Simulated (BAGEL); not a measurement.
# C3H8Si (SMILES CC(C)[SiH]), step by step

We compute the energy (HF/def2-SV(P)), then the energy (NEVPT2(2,2)/def2-SV(P)), then a single-point energy (CASPT2(2,2)/def2-SV(P)) of C3H8Si. 

Program for the calculation: BAGEL 1.2.2.

2 further runs of the same task are left out: 2 set aside as unsound or not needed.

## Step 1: The system as given

C3H8Si has 12 atoms, charge 0, and is taken as a singlet. SMILES: `CC(C)[SiH]`. The C1–H5 distance was set to 2.076 Å, away from the relaxed value. At this shape a bond of the SMILES string is far longer than usual.

Bond lengths: C1–C2 1.513 Å, C2–C3 1.532 Å, C2–Si4 1.900 Å, C1–H6 1.093 Å, C1–H7 1.096 Å, C2–H8 1.091 Å, C3–H9 1.089 Å, C3–H10 1.146 Å, C3–H11 1.090 Å, Si4–H12 1.529 Å. Some angles: C1–C2–C3 114.4°, C1–C2–Si4 122.7°, C3–C2–Si4 84.0°, C1–C2–H8 111.2°, C3–C2–H8 110.2°, Si4–C2–H8 111.4°, C2–C1–H6 110.7°, C2–C1–H7 112.0°, C2–C3–H9 112.0°, C2–C3–H10 112.9°.

## Step 2: A single-point energy at HF/def2-SV(P) (density fitting with svp-jkfit) (run 1)

input.json reads:

```json
{ "bagel": [

{
  "title": "molecule",
  "basis": "def2-sv_p_.json",
  "df_basis": "svp-jkfit",
  "angstrom": true,
  "geometry": [
    { "atom": "C", "xyz": [       0.275215,       1.014553,      -0.240447 ] },
    { "atom": "C", "xyz": [       0.625915,      -0.328747,       0.362153 ] },
    { "atom": "C", "xyz": [       1.318215,      -0.249947,       1.726453 ] },
    { "atom": "Si", "xyz": [      -0.640685,      -1.398147,       1.289953 ] },
    { "atom": "H", "xyz": [      -0.840100,       0.787500,      -1.976500 ] },
    { "atom": "H", "xyz": [      -0.322285,       1.606453,       0.457953 ] },
    { "atom": "H", "xyz": [       1.168515,       1.593953,      -0.500047 ] },
    { "atom": "H", "xyz": [       1.222515,      -0.926847,      -0.328047 ] },
    { "atom": "H", "xyz": [       1.278715,       0.753453,       2.147353 ] },
    { "atom": "H", "xyz": [       0.813015,      -0.903347,       2.520953 ] },
    { "atom": "H", "xyz": [       2.335815,      -0.639947,       1.730853 ] },
    { "atom": "H", "xyz": [      -1.346485,      -0.181047,       1.889353 ] }
  ]
},

{
  "title": "hf"
},

{
  "title": "print",
  "file": "orbitals.molden",
  "orbitals": true
}

]}
```

The basis set def2-SV(P) is read from a file made from the Basis Set Exchange's data (not shown).

Run with:

```bash
$ BAGEL_NUM_THREADS=1 BAGEL input.json > input.out
```

Standard output:

```text
* using 1 threads per process

  ===============================================================
  ===============================================================

  *** Geometry ***

  { "atom" : "C", "xyz" : [      0.520081,      1.917227,     -0.454379 ] },
  { "atom" : "C", "xyz" : [      1.182808,     -0.621242,      0.684370 ] },
  { "atom" : "C", "xyz" : [      2.491065,     -0.472331,      3.262523 ] },
  { "atom" : "Si", "xyz" : [     -1.210719,     -2.642115,      2.437658 ] },
  { "atom" : "H", "xyz" : [     -1.587559,      1.488159,     -3.735044 ] },
  { "atom" : "H", "xyz" : [     -0.609030,      3.035756,      0.865406 ] },
  { "atom" : "H", "xyz" : [      2.208173,      3.012135,     -0.944952 ] },
  { "atom" : "H", "xyz" : [      2.310219,     -1.751487,     -0.619919 ] },
  { "atom" : "H", "xyz" : [      2.416421,      1.423820,      4.057909 ] },
  { "atom" : "H", "xyz" : [      1.536376,     -1.707078,      4.763911 ] },
  { "atom" : "H", "xyz" : [      4.414051,     -1.209325,      3.270838 ] },
  { "atom" : "H", "xyz" : [     -2.544488,     -0.342129,      3.570360 ] },

  Number of auxiliary basis functions:      497

  Since a DF basis is specified, we compute 2- and 3-index integrals:
    o Being stored without compression. Storage requirement is 0.023 GB

  Number of basis functions:       76
  Number of electrons      :       40

    * METHOD: MOLECULE                             0.25

  *** RHF ***

  === Nuclear Repulsion ===
   157.3733283761

      * DIIS with orbital gradients will be used.

  === RHF iteration (def2-sv_p_.json) ===
      0       -406.56150767          0.01759093           0.06
      1       -406.69425857          0.01185417           0.05
      2       -406.75973554          0.00195036           0.05
      3       -406.76329903          0.00038205           0.05
      4       -406.76343568          0.00016002           0.05
      5       -406.76346990          0.00004873           0.05
      6       -406.76347344          0.00001496           0.05
      7       -406.76347379          0.00000678           0.05
      8       -406.76347387          0.00000287           0.05
      9       -406.76347388          0.00000122           0.05
     10       -406.76347388          0.00000044           0.05
     11       -406.76347388          0.00000017           0.05
     12       -406.76347388          0.00000008           0.05
     13       -406.76347388          0.00000003           0.05
     14       -406.76347388          0.00000001           0.05
     15       -406.76347388          0.00000001           0.05
    * SCF iteration converged.

    * Permanent dipole moment:
           (   -0.896453,    -0.351050,    -0.669436) a.u.

    * METHOD: HF                                   1.00

    * METHOD: PRINT                                0.02

  ===============================================================
```

Run time: 1.4 s. Hardware: 1 thread of Arm Neoverse V1, shared host; peak memory 0.15 GiB.

## Step 3: A single-point energy at NEVPT2(2,2)/def2-SV(P) (density fitting with svp-jkfit) (run 2)

input.json reads:

```json
{ "bagel": [

{
  "title": "molecule",
  "basis": "def2-sv_p_.json",
  "df_basis": "svp-jkfit",
  "angstrom": true,
  "geometry": [
    { "atom": "C", "xyz": [    0.275215,    1.014553,   -0.240447 ] },
    { "atom": "C", "xyz": [    0.625915,   -0.328747,    0.362153 ] },
    { "atom": "C", "xyz": [    1.318215,   -0.249947,    1.726453 ] },
    { "atom": "Si", "xyz": [   -0.640685,   -1.398147,    1.289953 ] },
    { "atom": "H", "xyz": [   -0.840100,    0.787500,   -1.976500 ] },
    { "atom": "H", "xyz": [   -0.322285,    1.606453,    0.457953 ] },
    { "atom": "H", "xyz": [    1.168515,    1.593953,   -0.500047 ] },
    { "atom": "H", "xyz": [    1.222515,   -0.926847,   -0.328047 ] },
    { "atom": "H", "xyz": [    1.278715,    0.753453,    2.147353 ] },
    { "atom": "H", "xyz": [    0.813015,   -0.903347,    2.520953 ] },
    { "atom": "H", "xyz": [    2.335815,   -0.639947,    1.730853 ] },
    { "atom": "H", "xyz": [   -1.346485,   -0.181047,    1.889353 ] }
  ]
},
{
  "title": "hf",
  "charge": 0
},
{
  "title": "casscf",
  "nstate": 1,
  "nact": 2,
  "nclosed": 19,
  "charge": 0,
  "active": [19, 21],
  "maxiter": 200,
  "natocc": true
},
{
  "title": "nevpt2",
  "nstate": 1,
  "nact": 2,
  "nclosed": 19,
  "charge": 0,
  "active": [19, 21],
  "maxiter": 200,
  "natocc": true,
  "ncore": 8
},
{
  "title": "print",
  "file": "orbitals.molden",
  "orbitals": true
}

]}
```

The basis set def2-SV(P) is read from a file made from the Basis Set Exchange's data (not shown).

Run with:

```bash
$ BAGEL_NUM_THREADS=1 BAGEL input.json > input.out
```

Standard output:

```text
* using 1 threads per process

  ===============================================================
  ===============================================================

  *** Geometry ***

  { "atom" : "C", "xyz" : [      0.520081,      1.917227,     -0.454379 ] },
  { "atom" : "C", "xyz" : [      1.182808,     -0.621242,      0.684370 ] },
  { "atom" : "C", "xyz" : [      2.491065,     -0.472331,      3.262523 ] },
  { "atom" : "Si", "xyz" : [     -1.210719,     -2.642115,      2.437658 ] },
  { "atom" : "H", "xyz" : [     -1.587559,      1.488159,     -3.735044 ] },
  { "atom" : "H", "xyz" : [     -0.609030,      3.035756,      0.865406 ] },
  { "atom" : "H", "xyz" : [      2.208173,      3.012135,     -0.944952 ] },
  { "atom" : "H", "xyz" : [      2.310219,     -1.751487,     -0.619919 ] },
  { "atom" : "H", "xyz" : [      2.416421,      1.423820,      4.057909 ] },
  { "atom" : "H", "xyz" : [      1.536376,     -1.707078,      4.763911 ] },
  { "atom" : "H", "xyz" : [      4.414051,     -1.209325,      3.270838 ] },
  { "atom" : "H", "xyz" : [     -2.544488,     -0.342129,      3.570360 ] },

  Number of auxiliary basis functions:      497

  Since a DF basis is specified, we compute 2- and 3-index integrals:
    o Being stored without compression. Storage requirement is 0.023 GB

  Number of basis functions:       76
  Number of electrons      :       40

    * METHOD: MOLECULE                             0.25

  *** RHF ***

  === Nuclear Repulsion ===
   157.3733283761

      * DIIS with orbital gradients will be used.

  === RHF iteration (def2-sv_p_.json) ===
      0       -406.56150767          0.01759093           0.05
      1       -406.69425857          0.01185417           0.05
      2       -406.75973554          0.00195036           0.06
      3       -406.76329903          0.00038205           0.05
      4       -406.76343568          0.00016002           0.05
      5       -406.76346990          0.00004873           0.06
      6       -406.76347344          0.00001496           0.06
      7       -406.76347379          0.00000678           0.05
      8       -406.76347387          0.00000287           0.05
      9       -406.76347388          0.00000122           0.05
     10       -406.76347388          0.00000044           0.05
     11       -406.76347388          0.00000017           0.05
     12       -406.76347388          0.00000008           0.05
     13       -406.76347388          0.00000003           0.05
     14       -406.76347388          0.00000001           0.05
     15       -406.76347388          0.00000001           0.05
    * SCF iteration converged.

    * Permanent dipole moment:
           (   -0.896453,    -0.351050,    -0.669436) a.u.

    * METHOD: HF                                   1.02

  ---------------------------
      CASSCF calculation
  ---------------------------

    ==== Active orbitals : =====
         Orbital 19
         Orbital 21
    ============================

    * nstate   :      1
    * nclosed  :     19
    * nact     :      2
    * nvirt    :     55
  === CASSCF iteration (def2-sv_p_.json) ===

    * Using the second-order algorithm

      0  0      -406.77896085     2.28e-03      0.02

      1  0      -406.80633200     2.67e-03      0.28

      2  0      -406.81948360     1.07e-03      0.30

      3  0      -406.82010673     3.20e-04      0.31

      4  0      -406.82013720     8.76e-05      0.31

      5  0      -406.82013919     2.36e-05      0.31

      6  0      -406.82013933     6.34e-06      0.30

      7  0      -406.82013934     1.70e-06      0.30

      8  0      -406.82013934     4.53e-07      0.30

      9  0      -406.82013934     1.21e-07      0.29

     10  0      -406.82013934     3.22e-08      0.25

     11  0      -406.82013934     8.59e-09      0.24

    * Second-order optimization converged. *

     guess   0:   closed 1.                   open ..

  === FCI iteration ===

      0  0      -406.75799148     8.58e-02      0.00
      1  0      -406.81906069     1.06e-02      0.00
      2  0 *    -406.82013934     5.57e-16      0.00

     * ci vector, state   0, <S^2> = 0.0000
       2.     0.9399942833
       .2    -0.3411901922

    * METHOD: CASSCF                               3.32

    * freezing 8 orbitals

  === DF-NEVPT2 calculation ===

    * 3-index integral transformation done
    * assembly done

      NEVPT2 correlation energy:   -0.4461939277      0.14

          (+0)     -0.4009814743
          (+0)'    -0.0115582405
          (+1)     -0.0084632918
          (+1)'    -0.0000000000
          (+2)     -0.0003017904
          (-1)     -0.0237991596
          (-1)'     0.0000000000
          (-2)     -0.0010899711

      NEVPT2 total energy:       -407.2663332681

    * METHOD: NEVPT2                               0.25

    * METHOD: PRINT                                0.02

  ===============================================================
```

Run time: 5.1 s. Hardware: 1 thread of Arm Neoverse V1, shared host; peak memory 0.15 GiB.

## Step 4: The energy at CASPT2(2,2)/def2-SV(P) (density fitting with svp-jkfit) (run 3)

input.json reads:

```json
{ "bagel" : [

{
  "title" : "molecule",
  "basis" : "def2-sv_p_.json",
  "df_basis" : "svp-jkfit",
  "angstrom" : true,
  "geometry" : [
    { "atom" : "C", "xyz" : [       0.275215,       1.014553,      -0.240447 ] },
    { "atom" : "C", "xyz" : [       0.625915,      -0.328747,       0.362153 ] },
    { "atom" : "C", "xyz" : [       1.318215,      -0.249947,       1.726453 ] },
    { "atom" : "Si", "xyz" : [      -0.640685,      -1.398147,       1.289953 ] },
    { "atom" : "H", "xyz" : [      -0.840100,       0.787500,      -1.976500 ] },
    { "atom" : "H", "xyz" : [      -0.322285,       1.606453,       0.457953 ] },
    { "atom" : "H", "xyz" : [       1.168515,       1.593953,      -0.500047 ] },
    { "atom" : "H", "xyz" : [       1.222515,      -0.926847,      -0.328047 ] },
    { "atom" : "H", "xyz" : [       1.278715,       0.753453,       2.147353 ] },
    { "atom" : "H", "xyz" : [       0.813015,      -0.903347,       2.520953 ] },
    { "atom" : "H", "xyz" : [       2.335815,      -0.639947,       1.730853 ] },
    { "atom" : "H", "xyz" : [      -1.346485,      -0.181047,       1.889353 ] }
  ]
},

{
  "title" : "hf"
},

{
  "title" : "casscf",
  "nstate" : 1,
  "nact" : 2,
  "nclosed" : 19,
  "active" : [19, 21],
  "maxiter" : 200,
  "natocc" : true
},

{
  "title" : "print",
  "file" : "orbitals.molden",
  "orbitals" : true
},

{
  "title" : "smith",
  "method" : "caspt2",
  "ms" : true,
  "xms" : true,
  "sssr" : true,
  "shift" : 0.2,
  "shift_imag" : true,
  "ncore" : 8
}

]}
```

The basis set def2-SV(P) is read from a file made from the Basis Set Exchange's data (not shown).

Run with:

```bash
$ BAGEL_NUM_THREADS=1 BAGEL input.json > input.out
```

Standard output:

```text
* using 1 threads per process

  ===============================================================
  ===============================================================

  *** Geometry ***

  { "atom" : "C", "xyz" : [      0.520081,      1.917227,     -0.454379 ] },
  { "atom" : "C", "xyz" : [      1.182808,     -0.621242,      0.684370 ] },
  { "atom" : "C", "xyz" : [      2.491065,     -0.472331,      3.262523 ] },
  { "atom" : "Si", "xyz" : [     -1.210719,     -2.642115,      2.437658 ] },
  { "atom" : "H", "xyz" : [     -1.587559,      1.488159,     -3.735044 ] },
  { "atom" : "H", "xyz" : [     -0.609030,      3.035756,      0.865406 ] },
  { "atom" : "H", "xyz" : [      2.208173,      3.012135,     -0.944952 ] },
  { "atom" : "H", "xyz" : [      2.310219,     -1.751487,     -0.619919 ] },
  { "atom" : "H", "xyz" : [      2.416421,      1.423820,      4.057909 ] },
  { "atom" : "H", "xyz" : [      1.536376,     -1.707078,      4.763911 ] },
  { "atom" : "H", "xyz" : [      4.414051,     -1.209325,      3.270838 ] },
  { "atom" : "H", "xyz" : [     -2.544488,     -0.342129,      3.570360 ] },

  Number of auxiliary basis functions:      497

  Since a DF basis is specified, we compute 2- and 3-index integrals:
    o Being stored without compression. Storage requirement is 0.023 GB

  Number of basis functions:       76
  Number of electrons      :       40

    * METHOD: MOLECULE                             0.25

  *** RHF ***

  === Nuclear Repulsion ===
   157.3733283761

      * DIIS with orbital gradients will be used.

  === RHF iteration (def2-sv_p_.json) ===
      0       -406.56150767          0.01759093           0.05
      1       -406.69425857          0.01185417           0.05
      2       -406.75973554          0.00195036           0.05
      3       -406.76329903          0.00038205           0.06
      4       -406.76343568          0.00016002           0.05
      5       -406.76346990          0.00004873           0.05
      6       -406.76347344          0.00001496           0.06
      7       -406.76347379          0.00000678           0.05
      8       -406.76347387          0.00000287           0.05
      9       -406.76347388          0.00000122           0.05
     10       -406.76347388          0.00000044           0.05
     11       -406.76347388          0.00000017           0.06
     12       -406.76347388          0.00000008           0.06
     13       -406.76347388          0.00000003           0.06
     14       -406.76347388          0.00000001           0.05
     15       -406.76347388          0.00000001           0.06
    * SCF iteration converged.

    * Permanent dipole moment:
           (   -0.896453,    -0.351050,    -0.669436) a.u.

    * METHOD: HF                                   1.03

  ---------------------------
      CASSCF calculation
  ---------------------------

    ==== Active orbitals : =====
         Orbital 19
         Orbital 21
    ============================

    * nstate   :      1
    * nclosed  :     19
    * nact     :      2
    * nvirt    :     55
  === CASSCF iteration (def2-sv_p_.json) ===

    * Using the second-order algorithm

      0  0      -406.77896085     2.28e-03      0.02

      1  0      -406.80633200     2.67e-03      0.27

      2  0      -406.81948360     1.07e-03      0.29

      3  0      -406.82010673     3.20e-04      0.29

      4  0      -406.82013720     8.76e-05      0.31

      5  0      -406.82013919     2.36e-05      0.31

      6  0      -406.82013933     6.34e-06      0.31

      7  0      -406.82013934     1.70e-06      0.31

      8  0      -406.82013934     4.53e-07      0.30

      9  0      -406.82013934     1.21e-07      0.28

     10  0      -406.82013934     3.22e-08      0.26

     11  0      -406.82013934     8.59e-09      0.24

    * Second-order optimization converged. *

     guess   0:   closed 1.                   open ..

  === FCI iteration ===

      0  0      -406.75799148     8.58e-02      0.00
      1  0      -406.81906069     1.06e-02      0.00
      2  0 *    -406.82013934     5.57e-16      0.00

     * ci vector, state   0, <S^2> = 0.0000
       2.     0.9399942833
       .2    -0.3411901922

    * METHOD: CASSCF                               3.30

    * METHOD: PRINT                                0.02

  === SMITH program ===

    * freezing 8 orbitals

    * Approximate memory requirement for SMITH calulation per MPI process:
      o Storage requirement for T-amplitude, lambda, and residual is 0.01 GB
      o Storage requirement for MO integrals is 0.00 GB
    * Calculating and saving rdm4f

    * Zeroth order energy : state  0       -0.5743368693

    * CASPT2 iteration is performed using orthogonal basis

      -------------------------------------------  CASPT2 iteration  ---------------------------------------------------
       #      aibj      arbs      arbi      airj      risj      airs      arst      rist         Etot      error   time
      ------------------------------------------------------------------------------------------------------------------

       0  -0.39859  -0.00141  -0.02510  -0.00920  -0.00045  -0.01132  -0.00000  -0.00000   -0.4460690  0.0007488   0.08
       1  -0.39865  -0.00142  -0.02514  -0.00925  -0.00046  -0.01144  -0.00000  -0.00000   -0.4463427  0.0000893   0.07
       2  -0.39865  -0.00142  -0.02513  -0.00925  -0.00046  -0.01144  -0.00000  -0.00000   -0.4463470  0.0000124   0.07
       3  -0.39865  -0.00142  -0.02513  -0.00925  -0.00046  -0.01144  -0.00000  -0.00000   -0.4463470  0.0000019   0.07
       4  -0.39865  -0.00142  -0.02513  -0.00925  -0.00046  -0.01144   0.00000  -0.00000   -0.4463470  0.0000003   0.07

      ------------------------------------------------------------------------------------------------------------------

    * CASPT2 energy : state  0     -407.2697551501
        w/o shift correction       -407.2664863880
        reference weight              0.8507067958

    * METHOD: SMITH                                0.56

  ===============================================================
```

It took 5.4 s on 1 thread of Arm Neoverse V1, shared host; peak memory 0.15 GiB.

## Step 5: Summary of results

```
                                   quantity          value
         run 1, HF/def2-SV(P): total energy  -406.76347 Eh
        run 1, HF/def2-SV(P): dipole moment         2.98 D
          run 1, HF/def2-SV(P): HOMO energy       -8.66 eV
          run 1, HF/def2-SV(P): LUMO energy        1.76 eV
        run 1, HF/def2-SV(P): HOMO–LUMO gap       10.42 eV
run 2, NEVPT2(2,2)/def2-SV(P): total energy  -407.26633 Eh
run 3, CASPT2(2,2)/def2-SV(P): total energy  -407.26976 Eh
```

What this shows: One bond (run 1, HF/def2-SV(P)) is far stretched, which a spin-restricted single reference describes badly; a broken-symmetry solution may lie lower.
